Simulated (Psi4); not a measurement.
**CH2IN (SMILES [H]/N=C/I), step by step**

We compute a geometry optimisation (r2SCAN-3c/def2-mTZVPP), then the harmonic vibrations of CH2IN. 

The results are computed with Psi4 1.11.

### 1 Starting point

The species is CH2IN (5 atoms), meant as a singlet with charge 0. As SMILES, `[H]/N=C/I`. All atoms were displaced at random from a relaxed shape. The run starts from this shape.

Bond lengths: N1–C2 1.338 Å, C2–I3 2.003 Å, N1–H4 0.921 Å, C2–H5 1.058 Å. Angles: N1–C2–I3 121.1°, N1–C2–H5 125.2°, I3–C2–H5 111.6°, C2–N1–H4 108.9°.

### 2 A structure relaxation at r2SCAN-3c/def2-mTZVPP (density fitting, core potential) (run 1)

run.py

```python
import psi4

psi4.set_memory('1600 MB')
psi4.set_num_threads(1)
psi4.core.set_output_file('psi4.out', False)

m = psi4.geometry("""
0 1
N     -1.85407455    -0.71512717     0.35636077
C      0.49738159     0.03372405    -0.19416747
I      3.38920113    -0.74484122     2.12160308
H     -2.95397452    -0.00906691    -0.79185005
H      0.97259101     1.45774229    -1.51344008
units au
""")

psi4.set_options({
    'reference': 'rks',
    'geom_maxiter': 60,
})

energy_value, wavefunction = psi4.optimize('R2SCAN-3C', molecule=m, return_wfn=True)
print('E =', round(energy_value, 9))
m.save_xyz_file('final.xyz', False)
```

Launch:

```console
$ python run.py
```

psi4.out:

```text
[...]
    !!!  WARNING: ECP capability is in beta. Please check occupations closely.  !!!
[...]
  Running in c1 symmetry.
[...]
  Nuclear repulsion =  107.252115910729216
[...]
  Multiplicity = 1
[...]
  Nalpha       = 20
  Nbeta        = 20
[...]
    Number of basis functions: 89
[...]
   @DF-RKS iter   1:  -391.18933712537194   -2.06811e+00   1.19376e-02 ADIIS/DIIS
[...]
    !!!  WARNING: ECP capability is in beta. Please check occupations closely.  !!!
[...]
   @DF-RKS iter   7:  -391.74640982033674   -9.66338e-13   1.90063e-09 DIIS
[...]
    Orbital Energies [Eh]
    ---------------------
    Doubly Occupied:
       1A    -14.182764     2A    -10.141296     3A     -6.819889
       4A     -4.837036     5A     -4.823482     6A     -4.822114
       7A     -1.873191     8A     -1.869319     9A     -1.868325
      10A     -1.857103    11A     -1.857077    12A     -0.909770
      13A     -0.687269    14A     -0.570207    15A     -0.509158
      16A     -0.378989    17A     -0.353070    18A     -0.264723
      19A     -0.248250    20A     -0.247319
[...]
  @DF-RKS Final Energy:  -391.74640982033674
   => Energetics <=
    Nuclear Repulsion Energy =            104.3185198559215507
    One-Electron Energy =                -851.4523538683329207
    Two-Electron Energy =                 390.6919922108565402
    DFT Exchange-Correlation Energy =     -35.3067045112380882
    Empirical Dispersion Energy =           0.0021364924562229
    VV10 Nonlocal Energy =                  0.0000000000000000
    Total Energy =                       -391.7464098203367371
[...]
 Multipole Moments:
 ------------------------------------------------------------------------------------
     Multipole            Electronic (a.u.)      Nuclear  (a.u.)        Total (a.u.)
 ------------------------------------------------------------------------------------
 L = 1.  Multiply by 2.5417464519 to convert [e a0] to [Debye]
 Dipole X            :         33.8594277          -34.0716202           -0.2121924
 Dipole Y            :         -5.1889913            5.7179027            0.5289114
 Dipole Z            :         17.2500102          -18.0088109           -0.7588007
 Magnitude           :                                                    0.9489739
[...]
  -Total Gradient:
     Atom            X                  Y                   Z
    ------   -----------------  -----------------  -----------------
       1        0.000098140768     0.000008464925     0.000020923588
       2        0.000154708478     0.000065642691    -0.000043110407
       3        0.000105689680     0.000004253117     0.000027982679
       4        0.000103699344     0.000067833995    -0.000056804580
       5        0.000134372881     0.000024982997     0.000010658374
[...]
    Final optimized geometry and variables:
    Molecular point group: c1
    Full point group: C1
    Geometry (in Bohr), charge = 0, multiplicity = 1:
    N           -4.536306118029     0.035868234000    -1.446753035019
    C           -2.393771791202     0.897743540072    -1.915500614043
    I            0.787621605405    -0.111653815268     0.389398512090
    H           -5.848553925663     0.687232118407    -2.705500422290
    H           -1.796832795905     2.184477110615    -3.417998353823
[...]
```

Standard output:

```text
Some dependencies such as QCElemental have not yet finished migration to pydantic v2. If issues are encountered please downgrade pydantic or upgrade QCElemental as appropriate
	Energy has increased in a minimization.
	Energy ratio indicates iffy step.
	Intrafrag trust radius decreased to   0.25.
	Previous geometry is closer to target in internal coordinates, so using that one.

	Best geometry has RMS(Delta(q)) = 1.03e-08

	Unable to completely converge to displaced geometry.
	RMS(dx):  3.215e-06 	Max(dx):  5.949e-06 	RMS(dq):  3.301e-06
	Previous geometry is closer to target in internal coordinates, so using that one.

	Best geometry has RMS(Delta(q)) = 3.30e-06

Optimizer: Optimization complete!
E = -391.74640982
```

Run time: 78 s. Hardware: 1 thread of Intel Xeon Platinum 8375C at 2.90GHz (Ice Lake), shared host; peak memory 0.88 GiB.

The path in brief:

```
step  energy from the first frame kept (eV)  largest force (eV/Å)
   0                                 0.0000                8.2271
   1                                -0.6257                1.5964
   2                                -0.6007                1.2802
   3                                -0.6699                0.1545
   4                                -0.6704                0.0683
   5                                -0.6705                0.0134
   6                                -0.6705                0.0089
```

After the run. Bond lengths: N1–C2 1.247 Å, C2–I3 2.146 Å, N1–H4 1.022 Å, C2–H5 1.093 Å. Angles: N1–C2–I3 120.6°, N1–C2–H5 129.4°, I3–C2–H5 110.0°, C2–N1–H4 111.4°.

### 3 The harmonic vibrations at r2SCAN-3c/def2-mTZVPP (density fitting, core potential) (run 2)

job.in

```
memory 1600 mb

molecule geom {
  0 1
  N     -1.006500    -0.331723     0.155218
  C      0.127281     0.124361    -0.092832
  I      1.810801    -0.409789     1.126868
  H     -1.700911     0.012964    -0.510882
  H      0.443167     0.805271    -0.887920
  units angstrom
}

set {
  reference rks
  t 600.0
  rotational_symmetry_number 1
}

e_tot, wfn = freq("r2scan-3c", return_wfn=True)
```

Launch:

```console
$ psi4 -n 1 job.in job.out
```

job.out, cut to the lines that bear on the results:

```text
[...]
    !!!  WARNING: ECP capability is in beta. Please check occupations closely.  !!!
[...]
  Running in c1 symmetry.
[...]
  Nuclear repulsion =  104.318533579471023
[...]
  Multiplicity = 1
[...]
  Nalpha       = 20
  Nbeta        = 20
[...]
    Number of basis functions: 89
[...]
   @DF-RKS iter   1:  -391.13325943358632   -1.93395e+00   1.24836e-02 DIIS/ADIIS
[...]
   @DF-RKS iter  13:  -391.74640770250591   -1.53477e-12   2.34581e-09 DIIS
[...]
  @DF-RKS Final Energy:  -391.74640770250591
   => Energetics <=
    Nuclear Repulsion Energy =            104.3170163420364673
    One-Electron Energy =                -851.4491659980837994
    Two-Electron Energy =                 390.6903174229233855
    DFT Exchange-Correlation Energy =     -35.3067064636368855
    Empirical Dispersion Energy =           0.0021309942548922
    VV10 Nonlocal Energy =                  0.0000000000000000
    Total Energy =                       -391.7464077025059055
[...]
 Multipole Moments:
[...]
  -Total Gradient:
     Atom            X                  Y                   Z
    ------   -----------------  -----------------  -----------------
       1       -0.000582862860     0.000240778256    -0.000691054523
       2        0.000005168038    -0.000345245911     0.000623850022
       3        0.000120098192    -0.000010792571     0.000065096475
       4        0.000710955343    -0.000213194494     0.000615388990
       5        0.000341771691     0.000500683406    -0.000654569531
[...]
  ==> Harmonic Vibrational Analysis <==
[...]
  Freq [cm^-1]                 322.6526            544.4874            682.1263
[...]
  IR activ [km/mol]             2.4557             130.2989            88.6092
[...]
  Freq [cm^-1]                1011.3165           1091.5145           1304.0520
[...]
  IR activ [km/mol]             3.8577             103.4926            45.2375
[...]
  Freq [cm^-1]                1674.4077           3081.3832           3453.4474
[...]
  IR activ [km/mol]            347.8573             7.0711             13.2395
[...]
  Total E_0, Enthalpy at 0 [K]                                                         -391.71641686 [Eh]
[...]
  Total H, Enthalpy at  600.00 [K]                                                     -391.70461934 [Eh]
[...]
  Total G, Gibbs energy at  600.00 [K]                                                 -391.77870934 [Eh]
[...]
```

Standard output:

```text
Warning: used thermodynamics relations inappropriate for low-frequency modes: ['322.6526' '544.4874']
```

Wall time 5.9 min (1 thread of Intel Xeon Platinum 8375C at 2.90GHz (Ice Lake), shared host); peak memory 0.84 GiB.

### 4 What came out

| quantity | value |
| --- | --- |
| run 1, r2SCAN-3c/def2-mTZVPP: total energy at the end | -391.74641 Eh |
| run 1, r2SCAN-3c/def2-mTZVPP: dipole moment | 2.41 D |
| run 1, r2SCAN-3c/def2-mTZVPP: HOMO energy | -6.73 eV |
| run 1, r2SCAN-3c/def2-mTZVPP: LUMO energy | -1.86 eV |
| run 1, r2SCAN-3c/def2-mTZVPP: HOMO–LUMO gap | 4.87 eV |
| run 2, r2SCAN-3c/def2-mTZVPP: lowest harmonic wavenumber | 323 cm⁻¹ |
| run 2, r2SCAN-3c/def2-mTZVPP: highest harmonic wavenumber | 3453 cm⁻¹ |
| run 2, r2SCAN-3c/def2-mTZVPP: zero-point energy | 78.7 kJ/mol |
| run 2, r2SCAN-3c/def2-mTZVPP: ideal-gas entropy at 600 K (symmetry number 1 as used) | 77.5 cal/(mol K) |

What this shows: The optimisation (run 1, r2SCAN-3c/def2-mTZVPP) took 7 steps and changed the energy by -0.671 eV. All 9 modes (run 2, r2SCAN-3c/def2-mTZVPP) are real, so the shape is a minimum at this level.
